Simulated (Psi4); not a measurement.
**SnH3Cl (SMILES [Cl][SnH3]): B2PLYP/def2-TZVP (density fitting, core potential, density fitting for correlation, sweep point 3)**

Aim: the vertical electron affinity of SnH3Cl at B2PLYP/def2-TZVP (density fitting, core potential, density fitting for correlation, sweep point 3), from 2 runs. 

The calculation is run with Psi4 1.11.

## Step 1: Starting point

SnH3Cl has 5 atoms, charge 0, and is taken as a singlet. SMILES: `[Cl][SnH3]`. The shape is that of a PBE0-D4/def2-TZVP optimisation.

Bond lengths: Cl1–Sn2 2.334 Å, Sn2–H3 1.700 Å, Sn2–H4 1.700 Å, Sn2–H5 1.700 Å. Angles: Cl1–Sn2–H3 106.1°, Cl1–Sn2–H4 106.1°, Cl1–Sn2–H5 106.1°, H3–Sn2–H4 112.7°, H3–Sn2–H5 112.7°, H4–Sn2–H5 112.7°.

## Step 2: The energy at B2PLYP/def2-TZVP (density fitting, core potential, density fitting for correlation, sweep point 3)

Contents of job.dat:

```
memory 1600 MB

molecule {
  0 1
  Cl    -1.839400     0.332400     1.029900
  Sn     0.168900    -0.044500    -0.097500
  H     -0.120500     0.362900    -1.722400
  H      0.522700    -1.694200     0.111100
  H      1.318200     0.969900     0.637400
  units angstrom
  symmetry c1
}

set basis def2-TZVP
set puream true
set scf_type df
set dft_radial_points 99
set dft_spherical_points 590
set num_frozen_docc 9

E = energy("b2plyp")
print_variables()
```

Started as:

```console
$ psi4 job.dat job.out -n 1
```

job.out:

```text
[...]
    !!!  WARNING: ECP capability is in beta. Please check occupations closely.  !!!
[...]
  Running in c1 symmetry.
[...]
  Nuclear repulsion =  114.226496944951634
[...]
  Multiplicity = 1
[...]
  Nalpha       = 21
  Nbeta        = 21
[...]
    Number of basis functions: 105
[...]
 WARNING: Atomic UHF is not converging! Try casting from a smaller basis or call Rob at CCMST.
   -------------------------
[...]
   @DF-RKS iter   1:  -675.71393773662817   -1.33593e+00   5.00562e-03 ADIIS/DIIS
[...]
   @DF-RKS iter   7:  -675.82149246918641   -9.42132e-08   7.24934e-07 DIIS
[...]
    Orbital Energies [Eh]
    ---------------------
    Doubly Occupied:
       1A   -102.883958     2A     -9.890133     3A     -7.528151
       4A     -7.524690     5A     -7.524689     6A     -5.446257
       7A     -3.726455     8A     -3.722118     9A     -3.722117
      10A     -1.182301    11A     -1.176991    12A     -1.176990
      13A     -1.171735    14A     -1.171735    15A     -0.905258
      16A     -0.599079    17A     -0.415163    18A     -0.415157
      19A     -0.410580    20A     -0.360267    21A     -0.360264
[...]
  @DF-RKS Final Energy:  -675.82149246918641
   => Energetics <=
    Nuclear Repulsion Energy =            114.2264969449516343
    One-Electron Energy =               -1241.3629666230413022
    Two-Electron Energy =                 474.0105435436497032
    DFT Exchange-Correlation Energy =     -22.6955663347463670
    Empirical Dispersion Energy =           0.0000000000000000
    VV10 Nonlocal Energy =                  0.0000000000000000
    Total Energy =                       -675.8214924691864098
[...]
 Multipole Moments:
 ------------------------------------------------------------------------------------
     Multipole            Electronic (a.u.)      Nuclear  (a.u.)        Total (a.u.)
 ------------------------------------------------------------------------------------
 L = 1.  Multiply by 2.5417464519 to convert [e a0] to [Debye]
 Dipole X            :         28.4117477          -27.5373017            0.8744460
 Dipole Y            :         -5.3318316            5.1677867           -0.1640450
 Dipole Z            :        -15.9493967           15.4585340           -0.4908627
 Magnitude           :                                                    1.0161264
[...]
```

It took 12 s on 1 thread of Intel Xeon at 2.70GHz, shared host; peak memory 0.93 GiB.

## Step 3: The doublet anion at the same level

Contents of calc.dat:

```
memory 1600 MB

molecule {
  -1 2
  Cl    -1.839400     0.332400     1.029900
  Sn     0.168900    -0.044500    -0.097500
  H     -0.120500     0.362900    -1.722400
  H      0.522700    -1.694200     0.111100
  H      1.318200     0.969900     0.637400
  symmetry c1
}

set basis def2-TZVP
set reference uks
set puream true
set scf_type df
set dft_radial_points 99
set dft_spherical_points 590
set num_frozen_docc 9
set maxiter 100

E = energy("b2plyp")
print_variables()
```

Started as:

```console
$ psi4 -i calc.dat -o calc.out -n 1
```

calc.out:

```text
[...]
    !!!  WARNING: ECP capability is in beta. Please check occupations closely.  !!!
[...]
  Running in c1 symmetry.
[...]
  Nuclear repulsion =  114.226496944951634
[...]
  Multiplicity = 2
[...]
  Nalpha       = 22
  Nbeta        = 21
[...]
    Number of basis functions: 105
[...]
 WARNING: Atomic UHF is not converging! Try casting from a smaller basis or call Rob at CCMST.
   -------------------------
[...]
   @DF-UKS iter   1:  -675.52354361576909   -1.14553e+00   6.60603e-03 ADIIS/DIIS
[...]
   @DF-UKS iter  11:  -675.78134319157050   -5.82754e-08   5.68171e-07 DIIS
[...]
   @S^2 Observed:                7.534632788E-01
[...]
    Orbital Energies [Eh]
    ---------------------
    Alpha Occupied:
       1A   -102.678571     2A     -9.687297     3A     -7.325426
       4A     -7.321338     5A     -7.321338     6A     -5.232035
       7A     -3.511166     8A     -3.508185     9A     -3.508185
      10A     -0.968352    11A     -0.963174    12A     -0.963174
      13A     -0.958384    14A     -0.958383    15A     -0.715915
      16A     -0.404137    17A     -0.226463    18A     -0.222734
      19A     -0.222728    20A     -0.169626    21A     -0.169624
      22A      0.074389
    Alpha Virtual:
      23A      0.220339    24A      0.221168    25A      0.221171
[...]
  @DF-UKS Final Energy:  -675.78134319157050
   => Energetics <=
    Nuclear Repulsion Energy =            114.2264969449516343
    One-Electron Energy =               -1249.9290504173986847
    Two-Electron Energy =                 482.7112207153198824
    DFT Exchange-Correlation Energy =     -22.7900104344432926
    Empirical Dispersion Energy =           0.0000000000000000
    VV10 Nonlocal Energy =                  0.0000000000000000
    Total Energy =                       -675.7813431915704996
[...]
 Multipole Moments:
 ------------------------------------------------------------------------------------
     Multipole            Electronic (a.u.)      Nuclear  (a.u.)        Total (a.u.)
 ------------------------------------------------------------------------------------
 L = 1.  Multiply by 2.5417464519 to convert [e a0] to [Debye]
 Dipole X            :         27.5571148          -27.5373017            0.0198131
 Dipole Y            :         -5.1714083            5.1677867           -0.0036216
 Dipole Z            :        -15.4696698           15.4585340           -0.0111359
 Magnitude           :                                                    0.0230148
[...]
```

Wall time 23 s (1 thread of Intel Xeon at 2.70GHz, shared host); peak memory 0.93 GiB.

## Step 4: Outcome

At B2PLYP/def2-TZVP (density fitting, core potential, density fitting for correlation, sweep point 3), 9 core orbitals frozen:

| quantity | value |
| --- | --- |
| singlet SnH3Cl: total energy | -675.98710 Eh |
| singlet SnH3Cl: HOMO energy (SCF part's orbitals) | -9.80 eV |
| singlet SnH3Cl: LUMO energy (SCF part's orbitals) | 0.18 eV |
| singlet SnH3Cl: HOMO–LUMO gap (SCF part's orbitals) | 9.98 eV |
| doublet anion: total energy | -675.95505 Eh |
| doublet anion: HOMO energy (SCF part's orbitals) (highest over α and β) | 2.02 eV |
| doublet anion: LUMO energy (SCF part's orbitals) (lowest over α and β) | 5.24 eV |
| doublet anion: ⟨S²⟩ | 0.753 |
| vertical electron affinity (to the doublet anion) | -0.872 eV |

In words: The anion lies 0.87 eV (84.2 kJ/mol) above the neutral: the electron isn't bound at this level, and such a value depends on the basis. Without diffuse functions anions come out too high. The HOMO (doublet anion) lies at positive energy, 2.02 eV; only total energies tell whether the electron is bound.
